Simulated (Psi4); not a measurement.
# C2H6Se (dimethyl selenide): B3LYP/6-31G(d) (spherical functions)

What is the energy change on altering one bond length of C2H6Se (dimethyl selenide) at B3LYP/6-31G* (spherical functions)? 

Program for the calculation: Psi4 1.11.

## Step 1: The system as given

C2H6Se: 9 atoms, total charge 0, spin state singlet. SMILES: `C[Se]C`. Geometry: relaxed at PBE0-D4/def2-TZVP.

Bond lengths: C1–Se2 1.940 Å, Se2–C3 1.940 Å, C1–H4 1.090 Å, C1–H5 1.089 Å, C1–H6 1.090 Å, C3–H7 1.090 Å, C3–H8 1.090 Å, C3–H9 1.089 Å. Some angles: C1–Se2–C3 96.9°, Se2–C1–H4 110.4°, Se2–C1–H5 107.0°, Se2–C1–H6 110.4°, Se2–C3–H7 110.4°, Se2–C3–H8 110.4°, Se2–C3–H9 107.0°, H4–C1–H5 109.3°, H4–C1–H6 110.4°, H5–C1–H6 109.3°.

## Step 2: Energy and gradient at B3LYP/6-31G(d) (spherical functions)

c2h6se.xyz reads:

```xyz
9
C2H6Se
C     -0.594400     0.668400    -1.138000
Se     1.137100     0.569700    -0.268200
C      0.625700    -0.672800     1.131400
H     -0.892600    -0.313800    -1.503200
H     -0.489400     1.349300    -1.982000
H     -1.343000     1.060700    -0.450400
H     -0.158200    -0.242200     1.753800
H      0.291600    -1.615500     0.699100
H      1.511500    -0.850200     1.740300
```

c2h6se.py reads:

```python
import psi4

psi4.set_memory(1600000000)
psi4.set_num_threads(1)
psi4.set_output_file('output.dat', False)

with open('c2h6se.xyz') as f:
    atoms = ''.join(f.readlines()[2:])
geom = psi4.geometry('0 1\n' + atoms + 'symmetry c1\nno_reorient\nno_com')

psi4.set_options({
    'reference': 'rks',
    'puream': True,
    'e_convergence': 1e-09,
    'd_convergence': 1e-08,
    'scf_type': 'pk',
    'dft_radial_points': 99,
    'dft_spherical_points': 590,
})

e_tot, wfn = psi4.gradient('b3lyp/6-31G*', molecule=geom, return_wfn=True)
print('gradient / Eh bohr^-1')
print(e_tot.np.round(6))
print(f'energy = {wfn.energy():.10f} Eh')
```

Launch:

```bash
$ python c2h6se.py
```

output.dat:

```text
Psi4 1.11 release

gradient() will perform analytic gradient computation.

   => Loading Basis Set <=

    Name: 6-31G*
    Role: ORBITAL
    Keyword: BASIS

         ---------------------------------------------------------
                                   SCF
                              RKS Reference
                        1 Threads,   1525 MiB Core
         ---------------------------------------------------------

  ==> Geometry <==

    Molecular point group: c1
    Full point group: C1

    Geometry (in Angstrom), charge = 0, multiplicity = 1:

       Center              X                  Y                   Z               Mass
    ------------   -----------------  -----------------  -----------------  -----------------
         C           -0.594400000000     0.668400000000    -1.138000000000    12.000000000000
         SE           1.137100000000     0.569700000000    -0.268200000000    79.916521800000
         C            0.625700000000    -0.672800000000     1.131400000000    12.000000000000
         H           -0.892600000000    -0.313800000000    -1.503200000000     1.007825032230
         H           -0.489400000000     1.349300000000    -1.982000000000     1.007825032230
         H           -1.343000000000     1.060700000000    -0.450400000000     1.007825032230
         H           -0.158200000000    -0.242200000000     1.753800000000     1.007825032230
         H            0.291600000000    -1.615500000000     0.699100000000     1.007825032230
         H            1.511500000000    -0.850200000000     1.740300000000     1.007825032230

  Running in c1 symmetry.

  Rotational constants: A =      0.22997  B =      0.12005  C =      0.08133 [cm^-1]
  Rotational constants: A =   6894.21040  B =   3599.06653  C =   2438.26987 [MHz]
  Nuclear repulsion =  187.068899557279138

  Charge       = 0
  Multiplicity = 1
  Electrons    = 52
  Nalpha       = 26
  Nbeta        = 26

  ==> Algorithm <==

  SCF Algorithm Type is PK.
  DIIS enabled.
  MOM disabled.
  Fractional occupation disabled.
  Guess Type is SAD.
  Energy threshold   = 1.00e-09
  Density threshold  = 1.00e-08
  Integral threshold = 1.00e-12

  ==> Primary Basis <==

  Basis Set: 6-31G*
    Blend: 6-31G*
    Number of shells: 36
    Number of basis functions: 72
    Number of Cartesian functions: 77
    Spherical Harmonics?: true
    Max angular momentum: 2

  ==> DFT Potential <==

   => LibXC <=

    Version 7.1.2

   => Composite Functional: B3LYP <=

    B3LYP Hyb-GGA Exchange-Correlation Functional

    Deriv               =              1
    GGA                 =           TRUE
    Meta                =          FALSE

    Exchange Hybrid     =           TRUE
    MP2 Hybrid          =          FALSE

   => Exchange Functionals <=

    0.0800   Slater exchange
    0.7200         Becke 88

   => Exact (HF) Exchange <=

    0.2000               HF

   => Correlation Functionals <=

    0.1900   Vosko, Wilk & Nusair (VWN5_RPA)
    0.8100   Lee, Yang & Parr

   => LibXC Density Thresholds  <==

    XC_HYB_GGA_XC_B3LYP:  1.00E-15

   => Molecular Quadrature <=

    Radial Scheme          =       TREUTLER
    Pruning Scheme         =           NONE
    Nuclear Scheme         =       TREUTLER

    Blocking Scheme        =         OCTREE
    BS radius alpha        =              1
    Pruning alpha          =              1
    Radial Points          =             99
    Spherical Points       =            590
    Total Points           =         496857
    Total Blocks           =           3532
    Max Points             =            256
    Max Functions          =             71
    Weights Tolerance      =       1.00E-15

  ==> Integral Setup <==

  Using in-core PK algorithm.
   Calculation information:
      Number of atoms:                   9
      Number of AO shells:              36
      Number of primitives:             97
      Number of atomic orbitals:        77
      Number of basis functions:        72

      Integral cutoff                 1.00e-12
      Number of threads:                 1

  Performing in-core PK
  Using 6909012 doubles for integral storage.
  We computed 212494 shell quartets total.
  Whereas there are 222111 unique shell quartets.

  ==> DiskJK: Disk-Based J/K Matrices <==

    J tasked:                  Yes
    K tasked:                  Yes
    wK tasked:                  No
    Memory [MiB]:              369
    Schwarz Cutoff:          1E-12

  Cached 100.0% of DFT collocation blocks in 0.757 [GiB].

  Minimum eigenvalue in the overlap matrix is 1.6543040784E-02.
  Reciprocal condition number of the overlap matrix is 3.4698028156E-03.
    Using symmetric orthogonalization.

  ==> Pre-Iterations <==

  SCF Guess: Superposition of Atomic Densities via on-the-fly atomic UHF (no occupation information).

   -------------------------
    Irrep   Nso     Nmo
   -------------------------
     A         72      72
   -------------------------
    Total      72      72
   -------------------------

  ==> Iterations <==

                        Total Energy        Delta E     RMS |[F,P]|

   @RKS iter SAD: -2478.11957166641241   -2.47812e+03   0.00000e+00
   @RKS iter   1: -2480.35051257485156   -2.23094e+00   2.91390e-02 DIIS/ADIIS
   @RKS iter   2: -2480.30174937118045    4.87632e-02   2.99408e-02 DIIS/ADIIS
   @RKS iter   3: -2481.10515845171267   -8.03409e-01   1.03135e-03 DIIS/ADIIS
   @RKS iter   4: -2481.10742287495850   -2.26442e-03   6.02519e-04 DIIS/ADIIS
   @RKS iter   5: -2481.10843374118440   -1.01087e-03   1.50084e-04 DIIS/ADIIS
   @RKS iter   6: -2481.10849453088395   -6.07897e-05   1.15310e-05 DIIS
   @RKS iter   7: -2481.10849495067851   -4.19795e-07   9.02734e-07 DIIS
   @RKS iter   8: -2481.10849495352977   -2.85127e-09   2.22253e-07 DIIS
   @RKS iter   9: -2481.10849495369985   -1.70076e-10   4.41091e-08 DIIS
   @RKS iter  10: -2481.10849495370667   -6.82121e-12   6.00339e-09 DIIS
  Energy and wave function converged.

  ==> Post-Iterations <==

   Electrons on quadrature grid:
      Ntotal   =   52.0000013560 ; deviation = 1.356e-06

    Orbital Energies [Eh]
    ---------------------

    Doubly Occupied:

       1A   -453.842108     2A    -58.070846     3A    -52.127041
       4A    -52.125910     5A    -52.123117     6A    -10.196212
       7A    -10.196186     8A     -7.813283     9A     -5.758863
      10A     -5.754778    11A     -5.744668    12A     -2.092940
      13A     -2.092471    14A     -2.084008    15A     -2.080764
      16A     -2.079082    17A     -0.770991    18A     -0.699814
      19A     -0.593792    20A     -0.434697    21A     -0.433139
      22A     -0.418034    23A     -0.410075    24A     -0.347607
      25A     -0.303593    26A     -0.205984

    Virtual:

      27A      0.023530    28A      0.067769    29A      0.094186
      30A      0.132538    31A      0.143764    32A      0.157906
      33A      0.171150    34A      0.178289    35A      0.282925
      36A      0.314840    37A      0.328319    38A      0.331433
      39A      0.428218    40A      0.478931    41A      0.499298
      42A      0.552122    43A      0.586914    44A      0.678047
      45A      0.729064    46A      0.738108    47A      0.754862
      48A      0.770316    49A      0.866022    50A      0.872557
      51A      0.889550    52A      0.905147    53A      0.911784
      54A      0.956868    55A      1.010524    56A      1.197650
      57A      1.289306    58A      1.659300    59A      1.684602
      60A      1.725672    61A      1.766538    62A      2.054953
      63A      2.148337    64A      2.222186    65A      2.246183
      66A      2.248001    67A      2.258339    68A      4.322569
      69A      4.331017    70A      4.365261    71A      4.415897
      72A      4.533473

    Final Occupation by Irrep:
              A
    DOCC [    26 ]
    NA   [    26 ]
    NB   [    26 ]

  @RKS Final Energy: -2481.10849495370667

   => Energetics <=

    Nuclear Repulsion Energy =            187.0688995572791384
    One-Electron Energy =               -3821.9403168057210678
    Two-Electron Energy =                1234.4682820218456527
    DFT Exchange-Correlation Energy =     -80.7053597271107179
    Empirical Dispersion Energy =           0.0000000000000000
    VV10 Nonlocal Energy =                  0.0000000000000000
    Total Energy =                      -2481.1084949537071225

Computation Completed

Properties will be evaluated at   0.000000,   0.000000,   0.000000 [a0]

Properties computed using the SCF density matrix

 Multipole Moments:

 ------------------------------------------------------------------------------------
     Multipole            Electronic (a.u.)      Nuclear  (a.u.)        Total (a.u.)
 ------------------------------------------------------------------------------------

 L = 1.  Multiply by 2.5417464519 to convert [e a0] to [Debye]
 Dipole X            :        -71.9460671           71.3732550           -0.5728121
 Dipole Y            :        -35.6898345           35.3977829           -0.2920517
 Dipole Z            :         16.9553853          -16.8200743            0.1353110
 Magnitude           :                                                    0.6570517

 ------------------------------------------------------------------------------------

	total time  =         10 seconds =       0.17 minutes

         ------------------------------------------------------------
                                   SCF GRAD
         ------------------------------------------------------------

  ==> Geometry <==

    Molecular point group: c1
    Full point group: C1

    Geometry (in Angstrom), charge = 0, multiplicity = 1:

       Center              X                  Y                   Z               Mass
    ------------   -----------------  -----------------  -----------------  -----------------
         C           -0.594400000000     0.668400000000    -1.138000000000    12.000000000000
         SE           1.137100000000     0.569700000000    -0.268200000000    79.916521800000
         C            0.625700000000    -0.672800000000     1.131400000000    12.000000000000
         H           -0.892600000000    -0.313800000000    -1.503200000000     1.007825032230
         H           -0.489400000000     1.349300000000    -1.982000000000     1.007825032230
         H           -1.343000000000     1.060700000000    -0.450400000000     1.007825032230
         H           -0.158200000000    -0.242200000000     1.753800000000     1.007825032230
         H            0.291600000000    -1.615500000000     0.699100000000     1.007825032230
         H            1.511500000000    -0.850200000000     1.740300000000     1.007825032230

  Nuclear repulsion =  187.068899557279138

  ==> Basis Set <==

  Basis Set: 6-31G*
    Blend: 6-31G*
    Number of shells: 36
    Number of basis functions: 72
    Number of Cartesian functions: 77
    Spherical Harmonics?: true
    Max angular momentum: 2

  ==> DirectJKGrad: Integral-Direct SCF Gradients <==

    Gradient:                    1
    J tasked:                  Yes
    K tasked:                  Yes
    wK tasked:                  No
    Integrals threads:           1
    Schwarz Cutoff:          1E-12

  ==> DFT Potential <==

   => LibXC <=

    Version 7.1.2

   => Composite Functional: B3LYP <=

    B3LYP Hyb-GGA Exchange-Correlation Functional

    Deriv               =              1
    GGA                 =           TRUE
    Meta                =          FALSE

    Exchange Hybrid     =           TRUE
    MP2 Hybrid          =          FALSE

   => Exchange Functionals <=

    0.0800   Slater exchange
    0.7200         Becke 88

   => Exact (HF) Exchange <=

    0.2000               HF

   => Correlation Functionals <=

    0.1900   Vosko, Wilk & Nusair (VWN5_RPA)
    0.8100   Lee, Yang & Parr

   => LibXC Density Thresholds  <==

    XC_HYB_GGA_XC_B3LYP:  1.00E-15

   => Molecular Quadrature <=

    Radial Scheme          =       TREUTLER
    Pruning Scheme         =           NONE
    Nuclear Scheme         =       TREUTLER

    Blocking Scheme        =         OCTREE
    BS radius alpha        =              1
    Pruning alpha          =              1
    Radial Points          =             99
    Spherical Points       =            590
    Total Points           =         496857
    Total Blocks           =           3532
    Max Points             =            256
    Max Functions          =             71
    Weights Tolerance      =       1.00E-15

  -Total Gradient:
     Atom            X                  Y                   Z
    ------   -----------------  -----------------  -----------------
       1        0.006022328352    -0.000518424561     0.003181170236
       2       -0.012517840249    -0.006368385819     0.002975585493
       3        0.001713503681     0.004361121348    -0.005035475743
       4        0.001341646178     0.001616687333     0.000986414028
       5        0.000368631769    -0.001187064787     0.001710439570
       6        0.002083654781    -0.000646299748    -0.000738009608
       7        0.001536947499    -0.000079045836    -0.001636994409
       8        0.000822910324     0.002116633892     0.000047863593
       9       -0.001374311917     0.000703496489    -0.001490390689

	total time  =          5 seconds =       0.08 minutes
```

The script printed:

```text
gradient / Eh bohr^-1
[[ 6.0220e-03 -5.1800e-04  3.1810e-03]
 [-1.2518e-02 -6.3680e-03  2.9760e-03]
 [ 1.7140e-03  4.3610e-03 -5.0350e-03]
 [ 1.3420e-03  1.6170e-03  9.8600e-04]
 [ 3.6900e-04 -1.1870e-03  1.7100e-03]
 [ 2.0840e-03 -6.4600e-04 -7.3800e-04]
 [ 1.5370e-03 -7.9000e-05 -1.6370e-03]
 [ 8.2300e-04  2.1170e-03  4.8000e-05]
 [-1.3740e-03  7.0300e-04 -1.4900e-03]]
energy = -2481.1084949537 Eh
```

Run time: 17 s. Hardware: 1 thread of Intel Xeon Platinum 8488C (Sapphire Rapids), shared host; peak memory 1.1 GiB.

(Continued in part 2 of 2.)
